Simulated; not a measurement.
# YMo: a trial structure relaxed, part 3 of 4

Where does YMo go from the start given, caesium chloride type (Pm-3m, No. 221)?

DFT PBE, scalar-relativistic, plane waves, PAW. Earlier steps stand in the parts before.

## 6. Rattled and relaxed without symmetry

Atoms are moved at random (σ = 0.15 Å a coordinate) and the cell is strained at random by about 1.5 %.

input.yaml

```yaml
crystal:
  lattice:
    - [3.4857083665, 0.0043501753, -0.0166804668]
    - [0.0087003506, 6.8526048577, 0.0413411919]
    - [-0.0333609337, 0.0413411919, 7.0190992887]
  atoms:
    - { symbol: "Y", position: [0.0387886282, 0.4935459659, 0.00437891] }
    - { symbol: "Y", position: [0.0751419584, 0.4970708018, 0.4959465819] }
    - { symbol: "Y", position: [-0.0246168626, 0.9525852205, -0.0217523361] }
    - { symbol: "Y", position: [-0.0516947319, 0.0285812462, 0.5111128377] }
    - { symbol: Mo, position: [0.5063287099, 0.2543738604, 0.2725633621] }
    - { symbol: Mo, position: [0.4954412992, 0.2745134834, 0.7181886005] }
    - { symbol: Mo, position: [0.5703605996, 0.7393300119, 0.2726268488] }
    - { symbol: Mo, position: [0.3902503992, 0.7599994099, 0.7469351951] }
basis:
  ecutwfc: 420
kpoints:
  mp_grid: { grid: [6, 4, 4] }
hamiltonian:
  xc: pbe
scf:
  occupations: { method: gaussian, width: 0.1 }
output:
  forces: true
  stress: true
  eigenvalues: true
relax:
  adjacent_minimum: "off"
  f_tol: 0.015
  max_steps: 120
  cell: { stress_tol: 0.15 }
```

The run is started by

```console
> dft run input.yaml --threads 1 --pin off --max-ram 2560MiB --backend cpu --events-out ev --progress --plain --runs-dir out
```

What it wrote:

```text
Warning: RAYON_NUM_THREADS=1 ignored (pool sized by the plan → 1); use --threads N
[... 9 set-up lines as earlier in the session ...]
Crystal: 8 atoms, lattice volume = 167.649 Å³
Basis set: ecut = 420 eV, 3275 PW (Γ), exchange–correlation on 48×96×96 points (8 copies of the dense FFT grid, shifted against one another)
Bands: 60, of which v1, the nominal top of the filled ones, is band 50 counted from 1 (49 counted from 0)
Symmetry: 1 space group operations
Space group: P1 (ITA 1), of the structure as read, at distance tolerance 5.5e-5 Å
k-points: 52 of 96 (time reversal used)
[... 8 set-up lines as earlier in the session ...]
SCF iter   1: F=—  HF=-35211.849575 eV  |F-HF|=—  |Δ(HF+E_count)|=         —  Δρ=6.25e-3  dr2=1.12e-1  ethr=1.77e-3  ⟨swp⟩=6.2  Hψ=10971  notcnv=0
preconditioner: auto → Kerker (q_TF=auto, 2.503 Å⁻¹)  [metal: Δε(μ)=0.012 eV  Ē_g=10.704 eV  σ=0.100 eV  W_gap=0.07  n_scr=38 (ndim 8)  ℏωp=22.2 eV  f_vac=0.000  D(μ)=13.40/eV (n_scr^D=156)]
SCF iter   2: F=—  HF=-35211.845434 eV  |F-HF|=—  |Δ(HF+E_count)|=   4.14e-3  Δρ=3.14e-3  dr2=2.58e-2  ethr=1.12e-4  ⟨swp⟩=1.0  Hψ=3588  notcnv=0
SCF iter   3: F=—  HF=-35211.843811 eV  |F-HF|=—  |Δ(HF+E_count)|=   1.62e-3  Δρ=6.28e-4  dr2=6.23e-4  ethr=2.58e-5  ⟨swp⟩=2.4  Hψ=3734  notcnv=0
SCF iter   4: F=—  HF=-35211.843811 eV  |F-HF|=—  |Δ(HF+E_count)|=   7.49e-7  Δρ=1.76e-4  dr2=5.97e-5  ethr=6.23e-7  ⟨swp⟩=2.0  Hψ=3869  notcnv=0
SCF iter   5: F=—  HF=-35211.843823 eV  |F-HF|=—  |Δ(HF+E_count)|=   1.20e-5  Δρ=3.99e-5  dr2=2.65e-6  ethr=5.97e-8  ⟨swp⟩=2.0  Hψ=3895  notcnv=0
SCF iter   6: F=—  HF=-35211.843824 eV  |F-HF|=—  |Δ(HF+E_count)|=   1.76e-7  Δρ=1.15e-5  dr2=2.53e-7  ethr=2.65e-9  ⟨swp⟩=2.4  Hψ=4729  notcnv=0
SCF iter   7: F=-35211.843824 eV  HF=-35211.843824 eV  |F-HF|=2.43e-9  |Δ(HF+E_count)|=  6.48e-10  Δρ=2.25e-6  dr2=9.08e-9  ethr=1.00e-10  ⟨swp⟩=9.1  Hψ=11039  notcnv=0
SCF 1 converged in 7 iterations: F = -35211.843824 eV  dr2 = 9.08e-9
relax step   1: F+E_penalty+E_count = -35211.84382356 eV  Δ(F+E_penalty+E_count) = +0.000e0 eV  max|allowed force component| = 2.251e0 eV/Å  Δτ_max = 0.0000 Å  P = +5.363 GPa  Ω = 167.649 Å³  (7 SCF iters, dr2 threshold 1.00e-7 eV, accepted)
Crystal: 8 atoms, lattice volume = 172.489 Å³
Basis set: ecut = 420 eV, 3371 PW (Γ), exchange–correlation on 48×96×96 points (8 copies of the dense FFT grid, shifted against one another)
[... 2 set-up lines as earlier in the session ...]
SCF iter   1: F=—  HF=-35213.596190 eV  |F-HF|=—  |Δ(HF+E_count)|=         —  Δρ=3.61e-2  dr2=1.12e1  ethr=3.10e-3  ⟨swp⟩=7.4  Hψ=10667  notcnv=0
preconditioner: auto → Kerker (q_TF=auto, 2.491 Å⁻¹)  [metal: Δε(μ)=0.005 eV  Ē_g=10.648 eV  σ=0.100 eV  W_gap=0.03  n_scr=38 (ndim 8)  ℏωp=21.9 eV  f_vac=0.000  D(μ)=16.23/eV (n_scr^D=218)]
SCF iter   2: F=—  HF=-35213.119079 eV  |F-HF|=—  |Δ(HF+E_count)|=   4.77e-1  Δρ=1.59e-2  dr2=2.24e0  ethr=3.10e-3  ⟨swp⟩=1.0  Hψ=3588  notcnv=0
SCF iter   3: F=—  HF=-35212.956724 eV  |F-HF|=—  |Δ(HF+E_count)|=   1.62e-1  Δρ=2.82e-3  dr2=2.85e-2  ethr=2.24e-3  ⟨swp⟩=2.0  Hψ=3305  notcnv=0  defer=4
SCF iter   4: F=—  HF=-35212.957477 eV  |F-HF|=—  |Δ(HF+E_count)|=   7.53e-4  Δρ=8.71e-4  dr2=1.88e-3  ethr=2.85e-5  ⟨swp⟩=2.0  Hψ=3941  notcnv=0  defer=103
SCF iter   5: F=—  HF=-35212.957298 eV  |F-HF|=—  |Δ(HF+E_count)|=   1.79e-4  Δρ=2.53e-4  dr2=1.42e-4  ethr=1.88e-6  ⟨swp⟩=2.3  Hψ=4667  notcnv=0  defer=103
SCF iter   6: F=—  HF=-35212.957314 eV  |F-HF|=—  |Δ(HF+E_count)|=   1.69e-5  Δρ=5.50e-5  dr2=7.86e-6  ethr=1.42e-7  ⟨swp⟩=2.5  Hψ=5300  notcnv=0  defer=106
SCF iter   7: F=-35212.957314 eV  HF=-35212.957314 eV  |F-HF|=1.64e-7  |Δ(HF+E_count)|=   2.13e-7  Δρ=1.62e-5  dr2=4.72e-7  ethr=8.00e-10  ⟨swp⟩=10.4  Hψ=12479  notcnv=0
SCF 2 converged in 7 iterations: F = -35212.957314 eV  dr2 = 4.72e-7
relax step   2: F+E_penalty+E_count = -35212.95731410 eV  Δ(F+E_penalty+E_count) = -1.113e0 eV  max|allowed force component| = 1.184e0 eV/Å  Δτ_max = 0.1947 Å  P = +0.854 GPa  Ω = 172.489 Å³  energy of the carried Pulay correction = -4.915e-4 eV  (7 SCF iters, dr2 threshold 8.00e-7 eV, accepted)
Crystal: 8 atoms, lattice volume = 171.242 Å³
Basis set: ecut = 420 eV, 3345 PW (Γ), exchange–correlation on 48×96×96 points (8 copies of the dense FFT grid, shifted against one another)
iter 1 solved again at ethr=2.31e-3 eV; its pass at ethr=3.10e-3 eV (dr2=2.31e0 eV) is discarded
SCF iter   1: F=—  HF=-35213.961552 eV  |F-HF|=—  |Δ(HF+E_count)|=         —  Δρ=2.43e-2  dr2=2.31e0  ethr=2.31e-3  ⟨swp⟩=1.0  Hψ=15604  notcnv=0
preconditioner: auto → Kerker (q_TF=auto, 2.494 Å⁻¹)  [metal: Δε(μ)=0.008 eV  Ē_g=10.730 eV  σ=0.100 eV  W_gap=0.05  n_scr=38 (ndim 8)  ℏωp=22.0 eV  f_vac=0.000  D(μ)=12.12/eV (n_scr^D=120)]
SCF iter   2: F=—  HF=-35213.746920 eV  |F-HF|=—  |Δ(HF+E_count)|=   2.15e-1  Δρ=1.28e-2  dr2=5.40e-1  ethr=2.31e-3  ⟨swp⟩=1.5  Hψ=3161  notcnv=0
SCF iter   3: F=—  HF=-35213.678295 eV  |F-HF|=—  |Δ(HF+E_count)|=   6.86e-2  Δρ=1.90e-3  dr2=5.35e-3  ethr=5.40e-4  ⟨swp⟩=2.3  Hψ=4826  notcnv=0  defer=11
SCF iter   4: F=—  HF=-35213.678029 eV  |F-HF|=—  |Δ(HF+E_count)|=   2.66e-4  Δρ=4.49e-4  dr2=4.96e-4  ethr=5.35e-6  ⟨swp⟩=2.3  Hψ=4500  notcnv=0  defer=11
SCF iter   5: F=—  HF=-35213.677991 eV  |F-HF|=—  |Δ(HF+E_count)|=   3.82e-5  Δρ=1.12e-4  dr2=2.86e-5  ethr=4.96e-7  ⟨swp⟩=2.3  Hψ=4418  notcnv=0  defer=11
SCF iter   6: F=—  HF=-35213.677989 eV  |F-HF|=—  |Δ(HF+E_count)|=   1.92e-6  Δρ=2.33e-5  dr2=1.11e-6  ethr=2.86e-8  ⟨swp⟩=2.0  Hψ=4063  notcnv=0  defer=11
SCF iter   7: F=-35213.677989 eV  HF=-35213.677989 eV  |F-HF|=2.41e-8  |Δ(HF+E_count)|=   7.84e-9  Δρ=6.14e-6  dr2=6.34e-8  ethr=8.00e-10  ⟨swp⟩=7.1  Hψ=11602  notcnv=0
SCF 3 converged in 7 iterations: F = -35213.677989 eV  dr2 = 6.34e-8
relax step   3: F+E_penalty+E_count = -35213.67798904 eV  Δ(F+E_penalty+E_count) = -7.207e-1 eV  max|allowed force component| = 6.663e-1 eV/Å  Δτ_max = 0.2000 Å  P = +1.597 GPa  Ω = 171.242 Å³  energy of the carried Pulay correction = -3.662e-4 eV  (7 SCF iters, dr2 threshold 8.00e-7 eV, accepted)
[... from here on, the SCF cycles and remarks between the steps are left out ...]
relax step   4: F+E_penalty+E_count = -35214.17807608 eV  Δ(F+E_penalty+E_count) = -5.001e-1 eV  max|allowed force component| = 6.882e-1 eV/Å  Δτ_max = 0.1952 Å  P = +3.460 GPa  Ω = 170.010 Å³  energy of the carried Pulay correction = -2.415e-4 eV  (7 SCF iters, dr2 threshold 8.00e-7 eV, accepted)
relax step   5: F+E_penalty+E_count = -35214.38434277 eV  Δ(F+E_penalty+E_count) = -2.063e-1 eV  max|allowed force component| = 9.685e-1 eV/Å  Δτ_max = 0.1942 Å  P = +4.966 GPa  Ω = 171.111 Å³  energy of the carried Pulay correction = -3.529e-4 eV  (7 SCF iters, dr2 threshold 8.00e-7 eV, accepted)
relax step   6: F+E_penalty+E_count = -35214.84999609 eV  Δ(F+E_penalty+E_count) = -4.657e-1 eV  max|allowed force component| = 4.535e-1 eV/Å  Δτ_max = 0.1893 Å  P = +1.589 GPa  Ω = 177.070 Å³  energy of the carried Pulay correction = -9.439e-4 eV  (7 SCF iters, dr2 threshold 8.00e-7 eV, accepted)
relax step   7: F+E_penalty+E_count = -35215.11618034 eV  Δ(F+E_penalty+E_count) = -2.662e-1 eV  max|allowed force component| = 7.626e-1 eV/Å  Δτ_max = 0.1923 Å  P = +0.256 GPa  Ω = 182.175 Å³  energy of the carried Pulay correction = -1.434e-3 eV  (7 SCF iters, dr2 threshold 8.00e-7 eV, accepted)
relax step   8: F+E_penalty+E_count = -35215.38317309 eV  Δ(F+E_penalty+E_count) = -2.670e-1 eV  max|allowed force component| = 1.518e0 eV/Å  Δτ_max = 0.1373 Å  P = +0.555 GPa  Ω = 185.663 Å³  energy of the carried Pulay correction = -1.761e-3 eV  (7 SCF iters, dr2 threshold 8.00e-7 eV, accepted)
relax step   9: F+E_penalty+E_count = -35215.74840489 eV  Δ(F+E_penalty+E_count) = -3.652e-1 eV  max|allowed force component| = 6.521e-1 eV/Å  Δτ_max = 0.1377 Å  P = -0.131 GPa  Ω = 188.143 Å³  energy of the carried Pulay correction = -1.990e-3 eV  (6 SCF iters, dr2 threshold 8.00e-7 eV, accepted)
relax step  10: F+E_penalty+E_count = -35216.13753009 eV  Δ(F+E_penalty+E_count) = -3.891e-1 eV  max|allowed force component| = 3.355e-1 eV/Å  Δτ_max = 0.1281 Å  P = +0.770 GPa  Ω = 183.583 Å³  energy of the carried Pulay correction = -1.567e-3 eV  (7 SCF iters, dr2 threshold 8.00e-7 eV, accepted)
relax step  11: F+E_penalty+E_count = -35216.16235699 eV  Δ(F+E_penalty+E_count) = -2.483e-2 eV  max|allowed force component| = 3.079e-1 eV/Å  Δτ_max = 0.0791 Å  P = -1.140 GPa  Ω = 188.054 Å³  energy of the carried Pulay correction = -1.982e-3 eV  (6 SCF iters, dr2 threshold 8.00e-7 eV, accepted)
relax step  12: F+E_penalty+E_count = -35216.23840205 eV  Δ(F+E_penalty+E_count) = -7.605e-2 eV  max|allowed force component| = 5.771e-2 eV/Å  Δτ_max = 0.0309 Å  P = -0.034 GPa  Ω = 185.462 Å³  energy of the carried Pulay correction = -1.743e-3 eV  (6 SCF iters, dr2 threshold 8.00e-7 eV, accepted)
relax step  13: F+E_penalty+E_count = -35216.23908495 eV  Δ(F+E_penalty+E_count) = -6.829e-4 eV  max|allowed force component| = 1.102e-2 eV/Å  Δτ_max = 0.0087 Å  P = +0.024 GPa  Ω = 185.512 Å³  energy of the carried Pulay correction = -1.747e-3 eV  (6 SCF iters, dr2 threshold 2.08e-7 eV, accepted)
relax step  14: F+E_penalty+E_count = -35216.26202910 eV  Δ(F+E_penalty+E_count) = -2.294e-2 eV  max|allowed force component| = 1.046e-2 eV/Å  Δτ_max = 0.0000 Å  P = +0.249 GPa  Ω = 185.512 Å³  stress off target by 6.15e-1 GPa  SCF on the basis re-selected at this cell (its energy is not comparable with the rows above)  (6 SCF iters)
relax step  15: F+E_penalty+E_count = -35216.26412763 eV  Δ(F+E_penalty+E_count) = -2.099e-3 eV  max|allowed force component| = 1.353e-2 eV/Å  Δτ_max = 0.0053 Å  P = +0.020 GPa  Ω = 186.017 Å³  energy of the carried Pulay correction = -5.508e-5 eV  (6 SCF iters, dr2 threshold 8.00e-7 eV, accepted)
iter 1 solved again at ethr=1.88e-7 eV; its pass at ethr=3.10e-3 eV (dr2=1.88e-4 eV) is discarded
SCF iter   1: F=—  HF=-35216.264170 eV  |F-HF|=—  |Δ(HF+E_count)|=         —  Δρ=4.18e-5  dr2=8.43e-8  ethr=1.88e-7  ⟨swp⟩=3.4  Hψ=18463  notcnv=0
eigensolver tolerance schedule: the retry pair's looser diagonalisation over-reported the residual by 2232.68 of it (diagonalisation noise at 0.16 of the residual, at the tolerance the schedule requests for it); recorded, not acted on — ethr = c·dr2/N_el stays at c = 1.0e-1
preconditioner: auto → Kerker (q_TF=auto, 2.460 Å⁻¹)  [metal: Δε(μ)=0.038 eV  Ē_g=3.086 eV  σ=0.100 eV  W_gap=0.21  n_scr=48 (ndim 8)  ℏωp=16.3 eV  f_vac=0.000  D(μ)=9.97/eV (n_scr^D=104)]
SCF iter   2: F=—  HF=-35216.264180 eV  |F-HF|=—  |Δ(HF+E_count)|=   9.83e-6  Δρ=2.12e-5  dr2=2.14e-8  ethr=8.43e-11  ⟨swp⟩=2.2  Hψ=5849  notcnv=0
SCF iter   3: F=—  HF=-35216.264183 eV  |F-HF|=—  |Δ(HF+E_count)|=   3.16e-6  Δρ=1.94e-6  dr2=1.19e-9  ethr=2.14e-11  ⟨swp⟩=2.0  Hψ=4517  notcnv=0
iter 4 did not close the SCF: its close was put off for the readings that it lacked (scf_convergence_deferred on its scf_iter line)
SCF iter   4: F=-35216.264183 eV  HF=-35216.264183 eV  |F-HF|=1.16e-10  |Δ(HF+E_count)|=   2.34e-8  Δρ=3.11e-7  dr2=1.74e-10  ethr=1.19e-12  ⟨swp⟩=2.1  Hψ=3521  notcnv=0
iter 5 did not close the SCF: its close was put off for the readings that it lacked (scf_convergence_deferred on its scf_iter line)
SCF iter   5: F=-35216.264183 eV  HF=-35216.264183 eV  |F-HF|=0.00e0  |Δ(HF+E_count)|=  3.64e-11  Δρ=9.27e-8  dr2=1.81e-11  ethr=1.00e-12  ⟨swp⟩=1.0  Hψ=3120  notcnv=0
iter 6 did not close the SCF: its close was put off for the readings that it lacked (scf_convergence_deferred on its scf_iter line)
SCF iter   6: F=-35216.264183 eV  HF=-35216.264183 eV  |F-HF|=7.28e-12  |Δ(HF+E_count)|=    0.00e0  Δρ=1.60e-8  dr2=5.43e-13  ethr=1.00e-12  ⟨swp⟩=1.0  Hψ=3120  notcnv=0
iter 7 did not close the SCF: its close was put off for the readings that it lacked (scf_convergence_deferred on its scf_iter line)
SCF iter   7: F=-35216.264183 eV  HF=-35216.264183 eV  |F-HF|=7.28e-12  |Δ(HF+E_count)|=  7.28e-12  Δρ=6.30e-9  dr2=7.00e-14  ethr=1.00e-12  ⟨swp⟩=1.0  Hψ=3120  notcnv=0
SCF iter   8: F=-35216.264183 eV  HF=-35216.264183 eV  |F-HF|=0.00e0  |Δ(HF+E_count)|=  7.28e-12  Δρ=2.12e-9  dr2=8.50e-15  ethr=1.00e-12  ⟨swp⟩=1.5  Hψ=6639  notcnv=0
SCF 16 converged in 8 iterations: F = -35216.264183 eV  dr2 = 8.50e-15
relax step  16: F+E_penalty+E_count = -35216.26418315 eV  Δ(F+E_penalty+E_count) = -5.552e-5 eV  max|allowed force component| = 1.355e-2 eV/Å  Δτ_max = 0.0000 Å  P = +0.020 GPa  Ω = 186.017 Å³  stress off target by 6.64e-2 GPa  SCF on the basis re-selected at this cell (its energy is not comparable with the rows above)  (8 SCF iters)
basis re-selected at this cell: Δ(F+E_penalty+E_count) = -5.552e-5 eV, ΔP = -0.000 GPa vs the last step (what re-selecting the basis moved, of the pressure what is left beyond the Pulay correction that the steps carried, after the strain that the cell walked since its last selection, with what the two solves' SCF thresholds leave and, on support functions, any second-order correction that the steps lacked; it is no measure of the basis error at this ecutwfc). This SCF's stress stands 6.64e-2 GPa from its target on what of the cell is left free (relax.cell.stress_tol is 1.50e-1 GPa) and its largest allowed force component is 1.35e-2 eV/Å (relax.f_tol is 1.50e-2 eV/Å): within both
SCF converged after 8 iterations
Free energy (F): -35216.264183 eV
Harris-Foulkes:  -35216.264183 eV  (|F-HF|=0.00e0)
Internal energy: -35216.214311 eV  (E = F + TS)
E sigma→0 (E₀):  -35216.239247 eV
Entropy (-TS):   -0.049872 eV (-6.234 meV/atom)
Fermi energy:    13.419825 eV
--- Per-component energies (eV) ---
  E_band       = -905.510397
  E_kinetic    = 2990.062711
  E_local      = -6937.963931  (includes V_loc(G=0)·N_el)
  E_nonlocal   = 782.963916
  E_hartree    = 2381.760460
  E_xc         = -1425.196214
  E_vxc        = -1709.407544  (∫ρ·V_xc dr)
  E_paw        = -24110.585034  (= ΣΔE_a)
  E_vpaw       = -794.686656  (= ΣTr[D̂ρ^β])
  E_aug_tail   = 0.000185  (compensation charges beyond the density's cutoff)
  E_ewald      = -8897.256405
  E_smearing   = -0.049872  (= −TS)
  E_closure    = 0.000000  (closes the sum)
  Σ components = -35216.264183   (vs F -35216.264183, Δ=0.00e0)
--- Forces (eV/Å), atoms counted from 1 ---
  atom   1  Y      0.00032443     0.00687478     0.00023170
  atom   2  Y     -0.00049075    -0.00592165    -0.00042178
  atom   3  Y     -0.00071550    -0.00572078     0.00036014
  atom   4  Y      0.00081633     0.00533228    -0.00020816
  atom   5  Mo    -0.00129160    -0.00081931     0.01129737
  atom   6  Mo     0.00116089     0.00128813    -0.01106226
  atom   7  Mo     0.00095126    -0.00011691    -0.01354742
  atom   8  Mo    -0.00075505    -0.00091656     0.01335043
  max |Σ_I F_I| component: 7.10e-9 eV/Å
--- Stress (GPa, compression-positive) ---
        0.032412      -0.004845      -0.003767
       -0.004845       0.064504      -0.011880
       -0.003767      -0.011880      -0.038133
  P = ⅓ Tr σ = 0.0196 GPa (0.196 kbar)
--- Band table (eV; the first three rows and the last of 52) ---
  k-point 0: bands = ["-47.2701", "-47.2698", "-46.7452", "-46.7449", "-28.7160", "-28.6940", "-28.6778", "-28.6519", "-22.5865", "-22.5818", "-21.2845", "-21.2836", "-21.1065", "-21.1053", "-20.9116", "-20.9017", "-20.7405", "-20.7399", "-20.0538", "-20.0533", "-8.9727", "-8.9231", "-8.9117", "-8.8621", "-8.5968", "-8.5819", "-8.5591", "-8.5401", "-8.5207", "-8.5081", "-8.4931", "-8.4796", "8.1386", "10.0886", "10.1818", "10.3493", "10.5463", "10.5689", "10.9571", "11.0954", "11.1568", "11.7714", "11.8121", "12.0892", "12.4773", "12.8150", "13.0965", "13.2597", "13.7087", "13.7310", "13.8315", "14.1317", "14.2624", "14.2969", "14.3130", "14.4098", "14.7362", "14.7597", "14.8138", "15.2239"]
  k-point 1: bands = ["-47.2700", "-47.2698", "-46.7452", "-46.7450", "-28.7104", "-28.6879", "-28.6833", "-28.6581", "-22.5855", "-22.5822", "-21.2848", "-21.2841", "-21.1062", "-21.1054", "-20.9097", "-20.9027", "-20.7406", "-20.7401", "-20.0545", "-20.0540", "-8.9487", "-8.8751", "-8.8650", "-8.8625", "-8.6068", "-8.5897", "-8.5728", "-8.5535", "-8.5333", "-8.5263", "-8.5240", "-8.5000", "8.4289", "9.9165", "10.2909", "10.3640", "10.5140", "10.8404", "10.9801", "11.0002", "11.4338", "11.5710", "11.8323", "12.0559", "12.2862", "12.7296", "12.8724", "13.0457", "13.1844", "13.6061", "13.6610", "13.9733", "14.1389", "14.2066", "14.6779", "14.6909", "14.7382", "14.9783", "15.1219", "15.1757"]
  k-point 2: bands = ["-47.2700", "-47.2698", "-46.7451", "-46.7450", "-28.6969", "-28.6968", "-28.6731", "-28.6730", "-22.5839", "-22.5832", "-21.2849", "-21.2848", "-21.1058", "-21.1056", "-20.9058", "-20.9057", "-20.7405", "-20.7404", "-20.0552", "-20.0547", "-8.9083", "-8.9083", "-8.7272", "-8.7270", "-8.7217", "-8.7217", "-8.5695", "-8.5694", "-8.5399", "-8.5398", "-8.5167", "-8.5166", "9.1735", "9.1736", "10.4172", "10.4174", "10.5843", "10.5847", "11.4475", "11.4477", "11.7264", "11.7266", "11.8719", "11.8721", "11.9587", "11.9593", "12.6252", "12.6254", "13.0646", "13.0649", "13.7702", "13.7704", "14.4051", "14.4052", "14.5445", "14.5446", "15.2722", "15.2724", "15.3138", "15.3141"]
  k-point 51: bands = ["-47.2627", "-47.2625", "-46.7387", "-46.7385", "-28.6539", "-28.6532", "-28.6302", "-28.6296", "-22.5716", "-22.5709", "-21.2752", "-21.2749", "-21.2247", "-21.2245", "-20.8961", "-20.8958", "-20.8415", "-20.8414", "-20.0484", "-20.0480", "-9.0384", "-9.0375", "-9.0089", "-9.0081", "-8.8351", "-8.8343", "-8.7032", "-8.6974", "-8.6359", "-8.6321", "-8.5292", "-8.5279", "10.3709", "10.3720", "10.6112", "10.6182", "11.1220", "11.1302", "11.2110", "11.2214", "11.6564", "11.6576", "12.2032", "12.2238", "12.2892", "12.2982", "12.5148", "12.5315", "12.8337", "12.8389", "13.3785", "13.3844", "14.0252", "14.0383", "15.0416", "15.0541", "15.1497", "15.1713", "15.8036", "15.8234"]
--- Relaxed structure (14 steps of the walk, 14 accepted, 2 SCFs on fresh bases) ---
  F+E_penalty+E_count = -35216.26418315 eV   max|allowed force component| = 1.355e-2 eV/Å   (the final SCF, on the basis selected at the relaxed cell)
  cell:  # Å, volume = 186.0165 Å³
    - [3.402068482952454, 0.0005864969474979349, 0.0006406779403240505]
    - [-0.0005602056588607075, 8.192222170967609, 0.0024089373913796785]
    - [0.0006613353056721741, 0.01162673796267795, 6.674318784706609]
  atoms:
    - { symbol: Y, position: [-1.4043295297865742e-5, 0.45514296236786567, -0.000235465459560486] }
    - { symbol: Y, position: [3.5132611575933764e-5, 0.5448473591169548, 0.5002506934564516] }
    - { symbol: Y, position: [8.389250709089658e-5, 1.0448365325273368, 0.00022201135459107128] }
    - { symbol: Y, position: [-0.00010216382708512343, -0.044834176443485564, 0.4997636034678535] }
    - { symbol: Mo, position: [0.5001045384617464, 0.25065865797736686, 0.33569679231265204] }
    - { symbol: Mo, position: [0.49989175951199394, 0.24933682345658306, 0.6642863578692556] }
    - { symbol: Mo, position: [0.4999216211477963, 0.7493571074374163, 0.16431383314435896] }
    - { symbol: Mo, position: [0.5000792628821792, 0.7506547335599614, 0.8357021738543974] }
```

Wall time 10 min (1 thread of Intel Xeon Platinum 8488C (Sapphire Rapids), shared host); peak memory 0.72 GiB.

Relaxation path:

| step | E - E(step 1) (eV/cell) | largest force component (eV/Å) | pressure (GPa) | volume (Å³) |
| --- | --- | --- | --- | --- |
| 1 | 0.0000 | 2.2507 | 5.36 | 167.65 |
| 2 | -1.1135 | 1.1841 | 0.85 | 172.49 |
| 3 | -1.8342 | 0.6663 | 1.60 | 171.24 |
| 4 | -2.3343 | 0.6882 | 3.46 | 170.01 |
| 5 | -2.5405 | 0.9685 | 4.97 | 171.11 |
| 6 | -3.0062 | 0.4535 | 1.59 | 177.07 |
| 7 | -3.2724 | 0.7626 | 0.26 | 182.18 |
| 8 | -3.5393 | 1.5175 | 0.55 | 185.66 |
| 9 | -3.9046 | 0.6521 | -0.13 | 188.14 |
| 10 | -4.2937 | 0.3355 | 0.77 | 183.58 |
| 11 | -4.3185 | 0.3079 | -1.14 | 188.05 |
| 12 | -4.3946 | 0.0577 | -0.03 | 185.46 |
| 13 | -4.3953 | 0.0110 | 0.02 | 185.51 |
| 14 | -4.4182 | 0.0105 | 0.25 | 185.51 |
| 15 | -4.4203 | 0.0135 | 0.02 | 186.02 |
| 16 | -4.4204 | 0.0135 | 0.02 | 186.02 |

Step 1 is the start. Steps 14, 16 each repeat the geometry before them on a plane-wave basis chosen anew, so the energy can jump there without any move.

|  | before | after | change |
| --- | --- | --- | --- |
| a (Å) | 3.486 | 3.402 | -2.4 % |
| b (Å) | 6.853 | 8.192 | +19.5 % |
| c (Å) | 7.019 | 6.674 | -4.9 % |
| α (°) | 89.32 | 89.88 | +0.6 % |
| β (°) | 90.55 | 89.98 | -0.6 % |
| γ (°) | 89.86 | 89.99 | +0.2 % |
| volume (Å³/atom) | 20.96 | 23.25 | +11.0 % |
| shortest distance (Å) | 2.560 | 2.193 | -14.3 % |
| space group (0.01 Å) | P1 | P2/m | changed |

Against the unmoved cell on the same mesh the energy changed by -361.1 meV/atom and the volume by +7.9 %; the space group found is Cmmm at a tolerance of 0.1 Å. It fell into a lower structure: the start was a saddle or a shallow minimum. That structure is relaxed properly next.

(Part 3 of 4 ends here.)
